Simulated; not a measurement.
Write a Python script for the DFT code, driven from Python that makes a rigid torsion scan of CH5B2NO, SMILES BC=NBO. Settings (for the species named): r2SCAN, def2-SVP basis, multiplicity 1.

```yaml
atoms:
  - { symbol: B, position_ang: [-0.2119, -0.6604, 1.7269] }
  - { symbol: C, position_ang: [0.9712, -0.2532, 0.7995] }
  - { symbol: N, position_ang: [0.8817, 0.1001, -0.4572] }
  - { symbol: B, position_ang: [-0.2580, 0.2459, -1.3032] }
  - { symbol: O, position_ang: [-0.2026, 0.6360, -2.7130] }
  - { symbol: H, position_ang: [-1.3720, -0.5794, 1.3200] }
  - { symbol: H, position_ang: [-0.0451, -0.9177, 2.8446] }
  - { symbol: H, position_ang: [1.9895, -0.2837, 1.2637] }
  - { symbol: H, position_ang: [-1.4039, 0.0286, -0.8280] }
  - { symbol: H, position_ang: [-0.2658, 1.6327, -2.6503] }
```

The script, `ch5b2no_torsion.py`:
```python
"""Energy of CH5B2NO as one group turns about a bond."""

import dft as az
from ase import Atoms

atoms = Atoms(["B", "C", "N", "B", "O", "H", "H", "H", "H", "H"], positions=[
    (-0.2119, -0.6604, 1.7269),
    (0.9712, -0.2532, 0.7995),
    (0.8817, 0.1001, -0.4572),
    (-0.258, 0.2459, -1.3032),
    (-0.2026, 0.636, -2.713),
    (-1.372, -0.5794, 1.32),
    (-0.0451, -0.9177, 2.8446),
    (1.9895, -0.2837, 1.2637),
    (-1.4039, 0.0286, -0.828),
    (-0.2658, 1.6327, -2.6503),
])

# relax first, so that the scan starts from a minimum
first = (
    az.Crystal.molecule_from_ase(atoms).calculation()
    .basis(gaussian="def2-SVP")
    .functional("r2scan")
    .relax(force_tolerance=0.02, max_steps=80)
)
atoms.positions = first.run(threads=1).report["positions_ang"]

start = atoms.get_dihedral(2, 3, 4, 9)
energies = {}
for turn in range(0, 360, 40):
    turned = atoms.copy()
    turned.set_dihedral(2, 3, 4, 9, start + turn, indices=[4, 9])
    base = (
        az.Crystal.molecule_from_ase(turned).calculation()
        .basis(gaussian="def2-SVP")
        .functional("r2scan")
    )
    energies[round((start + turn) % 360)] = base.run(threads=1).report["free_energy_ev"]
floor = min(energies.values())
print("dihedral N2-B3-O4-H9 (deg)   E - E(min) (kJ/mol)")
for angle, e in sorted(energies.items()):
    print(f"{angle:8d} {96.485332 * (e - floor):14.3f}  " + "#" * int(30 * (e - floor) / max(max(energies.values()) - floor, 1e-9)))
```

Running `python ch5b2no_torsion.py` prints:
```text
dihedral N2-B3-O4-H9 (deg)   E - E(min) (kJ/mol)
       5          0.000
      45         16.672  ############
      85         39.709  #############################
     125         29.146  #####################
     165          4.920  ###
     205          6.218  ####
     245         31.413  #######################
     285         40.888  ##############################
     325         16.913  ############
```

The scan is rigid and the energies are electronic, in a modest basis. With rigid groups the curve can differ much from the relaxed path, the start wasn't checked as a minimum of this torsion, and equivalent turns needn't return to the same energy. Wall time of the script: 3 min on 1 thread of Intel(R) Xeon(R) Processor @ 2.30GHz, on a shared host, peak memory 0.28 GiB.
